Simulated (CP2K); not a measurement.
**One shape, several levels: singlet [SiCNF2]+**

We compute a comparison of 4 runs (BLYP-D3(BJ)/DZVP-MOLOPT-SR-GTH, PBE/TZV2P-MOLOPT-PBE-GTH, PBE0/TZV2P-MOLOPT-PBE0-GTH, revPBE-D3(BJ)/TZV2P-MOLOPT-PBE-GTH) of singlet [SiCNF2]+. 

The results are computed with CP2K 2026.2.

## Step 1: The molecule

The species is [SiCNF2]+ (5 atoms), meant as a singlet with charge +1. SMILES of the parent species: `N#C[Si](F)F`. Geometry: relaxed at PBE0-D4/def2-TZVP. That shape belongs to the parent species and isn't relaxed for this state.

Bond lengths: N1–C2 1.152 Å, C2–Si3 1.842 Å, Si3–F4 1.580 Å, Si3–F5 1.580 Å. Angles: N1–C2–Si3 172.4°, C2–Si3–F4 107.6°, C2–Si3–F5 107.6°, F4–Si3–F5 108.8°.

## Step 2: A single-point energy at BLYP-D3(BJ)/DZVP-MOLOPT-SR-GTH (core potential) (run 1)

File gas.inp:

```
&FORCE_EVAL
    METHOD QS
    &DFT
        BASIS_SET_FILE_NAME BASIS_MOLOPT
        POTENTIAL_FILE_NAME GTH_POTENTIALS
        CHARGE 1
        ! Quickstep
        &QS
            METHOD GPW
            EPS_DEFAULT 1.0E-10
        &END QS
        ! real-space grids
        &MGRID
            CUTOFF 400
            REL_CUTOFF 50
            NGRIDS 4
        &END MGRID
        &POISSON
            PERIODIC NONE
            POISSON_SOLVER MULTIPOLE
        &END POISSON
        ! SCF settings
        &SCF
            SCF_GUESS ATOMIC
            EPS_SCF 1.0E-06
            MAX_SCF 80
            ADDED_MOS 10
            &DIAGONALIZATION
                ALGORITHM STANDARD
            &END DIAGONALIZATION
            &MIXING
                METHOD BROYDEN_MIXING
                ALPHA 0.3
                NBUFFER 8
            &END MIXING
        &END SCF
        &XC
            &XC_FUNCTIONAL BLYP
            &END XC_FUNCTIONAL
            &VDW_POTENTIAL
                POTENTIAL_TYPE PAIR_POTENTIAL
                &PAIR_POTENTIAL
                    TYPE DFTD3(BJ)
                    PARAMETER_FILE_NAME dftd3.dat
                    REFERENCE_FUNCTIONAL BLYP
                    R_CUTOFF 15
                &END PAIR_POTENTIAL
            &END VDW_POTENTIAL
        &END XC
        ! extra output
        &PRINT
            &MOMENTS
                PERIODIC F
                REFERENCE COM
                MAX_MOMENT 1
            &END MOMENTS
            &MO ON
                ENERGIES T
                OCCUPATION_NUMBERS T
                NDIGITS 6
                &EACH
                    QS_SCF 0
                &END EACH
                ADD_LAST NUMERIC
            &END MO
            &HIRSHFELD OFF
            &END HIRSHFELD
        &END PRINT
    &END DFT
    ! atoms, cell and kinds
    &SUBSYS
        ! vacuum box
        &CELL
            ABC 10.1 9.9 9.1
            PERIODIC NONE
        &END CELL
        &COORD
            SCALED T
            N    0.65255941   0.35511616   0.61746154
            C    0.58492574   0.40939899   0.53429670
            Si   0.49227228   0.48823737   0.38253846
            F    0.34744059   0.42798485   0.38429670
            F    0.48453960   0.64488384   0.41453846
        &END COORD
        &KIND N
            BASIS_SET DZVP-MOLOPT-SR-GTH-q5
            POTENTIAL GTH-BLYP-q5
        &END KIND
        &KIND C
            BASIS_SET DZVP-MOLOPT-SR-GTH-q4
            POTENTIAL GTH-BLYP-q4
        &END KIND
        &KIND Si
            BASIS_SET DZVP-MOLOPT-SR-GTH-q4
            POTENTIAL GTH-BLYP-q4
        &END KIND
        &KIND F
            BASIS_SET DZVP-MOLOPT-SR-GTH-q7
            POTENTIAL GTH-BLYP-q7
        &END KIND
    &END SUBSYS
&END FORCE_EVAL
&GLOBAL
    PROJECT_NAME gas
    RUN_TYPE ENERGY
    PRINT_LEVEL MEDIUM
&END GLOBAL
```

Run with:

```console
$ OMP_NUM_THREADS=1 cp2k.psmp gas.inp > gas.out
```

Log:

```text
CP2K| version string:                                       CP2K version 2026.2
[...]
 GLOBAL| Method name                                                        CP2K
[...]
 GLOBAL| Run type                                                         ENERGY
[...]
 DFT| Spin restricted Kohn-Sham (RKS) calculation                            RKS
 DFT| Multiplicity                                                             1
[...]
 DFT| Charge                                                                   1
[...]
 FUNCTIONAL| BECKE88:
 FUNCTIONAL| LYP:
[...]
 QS| Method:                                                                 GPW
[...]
 QS| Density cutoff [a.u.]:                                                200.0
[...]
 QS| Relative density cutoff [a.u.]:                                        25.0
[...]
                             - Atoms:                                          5
[...]
                             - Spherical basis functions:                     65
[...]
 Number of electrons:                                                         26
[...]
     1 NoMix/Diag. 0.30E+00    0.7     1.43865993       -66.9351404078 -6.69E+01
[...]
    63 Broy./Diag. 0.30E+00    1.0     0.00000068       -67.6505527440 -2.98E-06
  *** SCF run converged in    63 steps ***
[...]
  Overlap energy of the core charge distribution:               0.00000717159395
  Self energy of the core charge distribution:               -177.82055560035062
  Core Hamiltonian energy:                                     49.40582867122819
  Hartree energy:                                              75.08450754615920
  Exchange-correlation energy:                                -14.31236810326801
  Dispersion energy:                                           -0.00797242939335
  Total energy:                                               -67.65055274403063
[...]
                     Mulliken Population Analysis
 #  Atom  Element  Kind  Atomic population                           Net charge
       1     N        1          5.119117                             -0.119117
       2     C        2          3.677751                              0.322249
       3     Si       3          2.950831                              1.049169
       4     F        4          7.125879                             -0.125879
       5     F        4          7.126422                             -0.126422
 # Total charge                             26.000000                  1.000000
[...]
  Dipole moment [Debye]
    X=  0.1110293E+01 Y= -0.2345324E+00 Z= -0.3757949E+01  Total=      3.9255497
 ENERGY| Total FORCE_EVAL ( QS ) energy [hartree]            -67.650552744030634
[...]
```

It took 62 s on 1 thread of Arm Neoverse V2, shared host; peak memory 1.3 GiB.

## Step 3: A single-point energy at PBE/TZV2P-MOLOPT-PBE-GTH (core potential) (run 2)

File job.inp:

```
&global
 project job
 run_type ENERGY
 print_level MEDIUM
&end global

&force_eval
 method Quickstep
 &dft
  basis_set_file_name BASIS_MOLOPT_UZH
  potential_file_name POTENTIAL_UZH
  charge 1
  multiplicity 1
  &qs
   method GPW
   eps_default 1.0E-10
  &end qs
  &mgrid
   cutoff 400
   rel_cutoff 50
   ngrids 4
  &end mgrid
  &poisson
   periodic NONE
   poisson_solver MULTIPOLE
  &end poisson
  &scf
   scf_guess ATOMIC
   eps_scf 1.0E-06
   max_scf 100
   added_mos 5
   &diagonalization
    algorithm STANDARD
   &end diagonalization
   &mixing
    method BROYDEN_MIXING
    alpha 0.4
    nbuffer 4
   &end mixing
  &end scf
  &xc
   &xc_functional PBE
   &end xc_functional
  &end xc
  &print
   &moments
    periodic F
    reference COM
    max_moment 1
   &end moments
   &mo ON
    energies T
    occupation_numbers T
    ndigits 6
    &each
     qs_scf 0
    &end each
    add_last NUMERIC
   &end mo
   &hirshfeld OFF
   &end hirshfeld
  &end print
 &end dft
 &subsys
  &cell
   abc [angstrom] 10.1 9.9 9.1
   periodic NONE
  &end cell
  &coord
   UNIT bohr
   N      2.6949384    -2.0858797     2.5781534
   C      1.4040665    -1.0703409     1.1480086
   Si    -0.3643392     0.4045904    -1.4617032
   F     -3.1286306    -0.7226313    -1.4314675
   F     -0.5119268     3.3351776    -0.9114149
  &end coord
  &topology
   &center_coordinates
   &end center_coordinates
  &end topology
  &kind N
   basis_set TZV2P-MOLOPT-PBE-GTH-q5
   potential GTH-PBE-q5
  &end kind
  &kind C
   basis_set TZV2P-MOLOPT-PBE-GTH-q4
   potential GTH-PBE-q4
  &end kind
  &kind Si
   basis_set TZV2P-MOLOPT-PBE-GTH-q4
   potential GTH-PBE-q4
  &end kind
  &kind F
   basis_set TZV2P-MOLOPT-PBE-GTH-q7
   potential GTH-PBE-q7
  &end kind
 &end subsys
&end force_eval
```

Run with:

```console
$ OMP_NUM_THREADS=1 cp2k.psmp -i job.inp -o job.out
```

Log:

```text
CP2K| version string:                                       CP2K version 2026.2
[...]
 GLOBAL| Method name                                                        CP2K
[...]
 GLOBAL| Run type                                                         ENERGY
[...]
 DFT| Spin restricted Kohn-Sham (RKS) calculation                            RKS
 DFT| Multiplicity                                                             1
[...]
 DFT| Charge                                                                   1
[...]
 FUNCTIONAL| PBE:
 QS| Method:                                                                 GPW
[...]
 QS| Density cutoff [a.u.]:                                                200.0
[...]
 QS| Relative density cutoff [a.u.]:                                        25.0
[...]
                             - Atoms:                                          5
[...]
                             - Spherical basis functions:                    145
[...]
 Number of electrons:                                                         26
[...]
     1 NoMix/Diag. 0.40E+00    1.0     0.91063491       -66.9904048695 -6.70E+01
[...]
    24 Broy./Diag. 0.40E+00    1.1     0.00000083       -67.7088985089 -4.29E-06
  *** SCF run converged in    24 steps ***
[...]
  Overlap energy of the core charge distribution:               0.00000758869820
  Self energy of the core charge distribution:               -177.14418418917413
  Core Hamiltonian energy:                                     49.23046006245341
  Hartree energy:                                              74.57935142667782
  Exchange-correlation energy:                                -14.37453339758229
  Total energy:                                               -67.70889850892699
[...]
                     Mulliken Population Analysis
 #  Atom  Element  Kind  Atomic population                           Net charge
       1     N        1          5.344879                             -0.344879
       2     C        2          3.594105                              0.405895
       3     Si       3          2.715029                              1.284971
       4     F        4          7.173043                             -0.173043
       5     F        4          7.172944                             -0.172944
 # Total charge                             26.000000                  1.000000
[...]
  Dipole moment [Debye]
    X=  0.1027938E+01 Y= -0.1819617E+00 Z= -0.3794640E+01  Total=      3.9356143
 ENERGY| Total FORCE_EVAL ( QS ) energy [hartree]            -67.708898508926993
[...]
```

Run time: 27 s. Hardware: 1 thread of Arm Neoverse V2, shared host; peak memory 1.1 GiB.

Run 3 isn't shown in full; the table further down has it.

## Step 4: A single-point energy at revPBE-D3(BJ)/TZV2P-MOLOPT-PBE-GTH (core potential) (run 4)

File molecule.xyz:

```xyz
5

N      1.426100    -1.103800     1.364300
C      0.743000    -0.566400     0.607500
Si    -0.192800     0.214100    -0.773500
F     -1.655600    -0.382400    -0.757500
F     -0.270900     1.764900    -0.482300
```

File run.inp:

```
&GLOBAL
 PROJECT run
 RUN_TYPE ENERGY
 PRINT_LEVEL MEDIUM
&END

&FORCE_EVAL
 METHOD QUICKSTEP
 &DFT
  BASIS_SET_FILE_NAME BASIS_MOLOPT_UZH
  POTENTIAL_FILE_NAME POTENTIAL_UZH
  CHARGE 1
  ! Quickstep
  &QS
   METHOD GPW
   EPS_DEFAULT 1.0E-10
  &END
  ! real-space grids
  &MGRID
   CUTOFF 400
   REL_CUTOFF 50
   NGRIDS 4
  &END
  ! isolated system
  &POISSON
   PERIODIC NONE
   POISSON_SOLVER MULTIPOLE
  &END
  ! self-consistent field
  &SCF
   SCF_GUESS ATOMIC
   EPS_SCF 1.0E-06
   MAX_SCF 50
   &OT
    MINIMIZER DIIS
    PRECONDITIONER FULL_ALL
   &END
   &OUTER_SCF
    EPS_SCF 1.0E-06
    MAX_SCF 10
   &END
  &END
  ! functional
  &XC
   &XC_FUNCTIONAL
    &PBE
     PARAMETRIZATION REVPBE
    &END
   &END
   &VDW_POTENTIAL
    POTENTIAL_TYPE PAIR_POTENTIAL
    &PAIR_POTENTIAL
     TYPE DFTD3(BJ)
     PARAMETER_FILE_NAME dftd3.dat
     REFERENCE_FUNCTIONAL revPBE
     R_CUTOFF 15
    &END
   &END
  &END
  ! extra output
  &PRINT
   &MOMENTS
    PERIODIC F
    REFERENCE COM
    MAX_MOMENT 1
   &END
   &MO_CUBES
    NLUMO 3
    NHOMO -1
    WRITE_CUBE F
   &END
   &HIRSHFELD OFF
   &END
  &END
 &END
 ! atoms, cell and kinds
 &SUBSYS
  ! box in angstrom
  &CELL
   ABC 10.1 9.9 9.1
   PERIODIC NONE
  &END
  &TOPOLOGY
   COORD_FILE_NAME molecule.xyz
   COORD_FILE_FORMAT XYZ
   &CENTER_COORDINATES
   &END
  &END
  &KIND N
   BASIS_SET TZV2P-MOLOPT-PBE-GTH-q5
   POTENTIAL GTH-PBE-q5
  &END
  &KIND C
   BASIS_SET TZV2P-MOLOPT-PBE-GTH-q4
   POTENTIAL GTH-PBE-q4
  &END
  &KIND Si
   BASIS_SET TZV2P-MOLOPT-PBE-GTH-q4
   POTENTIAL GTH-PBE-q4
  &END
  &KIND F
   BASIS_SET TZV2P-MOLOPT-PBE-GTH-q7
   POTENTIAL GTH-PBE-q7
  &END
 &END
&END
```

Run with:

```console
$ OMP_NUM_THREADS=1 cp2k.psmp run.inp > run.out
```

Log:

```text
CP2K| version string:                                       CP2K version 2026.2
[...]
 GLOBAL| Method name                                                        CP2K
[...]
 GLOBAL| Run type                                                         ENERGY
[...]
 DFT| Spin restricted Kohn-Sham (RKS) calculation                            RKS
 DFT| Multiplicity                                                             1
[...]
 DFT| Charge                                                                   1
[...]
 FUNCTIONAL| PBE:
[...]
 QS| Method:                                                                 GPW
[...]
 QS| Density cutoff [a.u.]:                                                200.0
[...]
 QS| Relative density cutoff [a.u.]:                                        25.0
[...]
                             - Atoms:                                          5
[...]
                             - Spherical basis functions:                    145
[...]
 Number of electrons:                                                         26
[...]
     1 OT DIIS     0.15E+00    1.0     0.23425714       -64.6993883967 -6.47E+01
[...]
    44 OT DIIS     0.15E+00    1.0     0.00000061       -67.7896883619 -4.17E-10
  *** SCF run converged in    44 steps ***
[...]
  Overlap energy of the core charge distribution:               0.00000758869978
  Self energy of the core charge distribution:               -177.14418418917413
  Core Hamiltonian energy:                                     49.31028444465463
  Hartree energy:                                              74.51676064177244
  Exchange-correlation energy:                                -14.46380374522298
  Dispersion energy:                                           -0.00875310265288
  Total energy:                                               -67.78968836192314
[...]
                     Mulliken Population Analysis
 #  Atom  Element  Kind  Atomic population                           Net charge
       1     N        1          5.312579                             -0.312579
       2     C        2          3.614299                              0.385701
       3     Si       3          2.741752                              1.258248
       4     F        4          7.165654                             -0.165654
       5     F        4          7.165715                             -0.165715
 # Total charge                             26.000000                  1.000000
[...]
  Dipole moment [Debye]
    X=  0.1023305E+01 Y= -0.1816354E+00 Z= -0.3771629E+01  Total=      3.9122023
[...]
 HOMO - LUMO gap [eV] :    1.898668
 ENERGY| Total FORCE_EVAL ( QS ) energy [hartree]            -67.789688361923140
[...]
```

It took 99 s on 1 thread of Arm Neoverse V2, shared host; peak memory 0.76 GiB.

## Step 5: The series

| run | level | core potential | iteration cap | energy (Eh) | HOMO energy (eV) | LUMO energy (eV) | HOMO–LUMO gap (eV) | wall time |
| --- | --- | --- | --- | --- | --- | --- | --- | --- |
| 1 | BLYP-D3(BJ)/DZVP-MOLOPT-SR-GTH (core potential) | GTH-BLYP | 80 | -67.650553 | -15.31 | -13.42 | 1.89 | 62 s |
| 2 | PBE/TZV2P-MOLOPT-PBE-GTH (core potential) | GTH-PBE | 100 | -67.708899 | -15.33 | -13.43 | 1.90 | 27 s |
| 3 | PBE0/TZV2P-MOLOPT-PBE0-GTH (core potential) | GTH-PBE0 | 150 | -67.591526 | -16.88 | -12.76 | 4.12 | 38 s |
| 4 | revPBE-D3(BJ)/TZV2P-MOLOPT-PBE-GTH (core potential) | GTH-PBE | 50 | -67.789688 | -15.29 | -13.39 | 1.90 | 99 s |

## Step 6: Results

| quantity | value |
| --- | --- |
| run 4: total energy | -67.78969 Eh |
| run 4: HOMO energy | -15.29 eV |
| run 4: LUMO energy | -13.39 eV |
| run 4: HOMO–LUMO gap | 1.90 eV |
| run 4: dispersion energy | -22.98 kJ/mol |

The HOMO–LUMO gap runs from 1.89 eV (BLYP-D3(BJ)/DZVP-MOLOPT-SR-GTH) to 4.12 eV (PBE0/TZV2P-MOLOPT-PBE0-GTH). The two ends differ in method and basis. Totals of different functionals can't be ranked against each other. All runs together took 3.8 min, the longest 99 s.
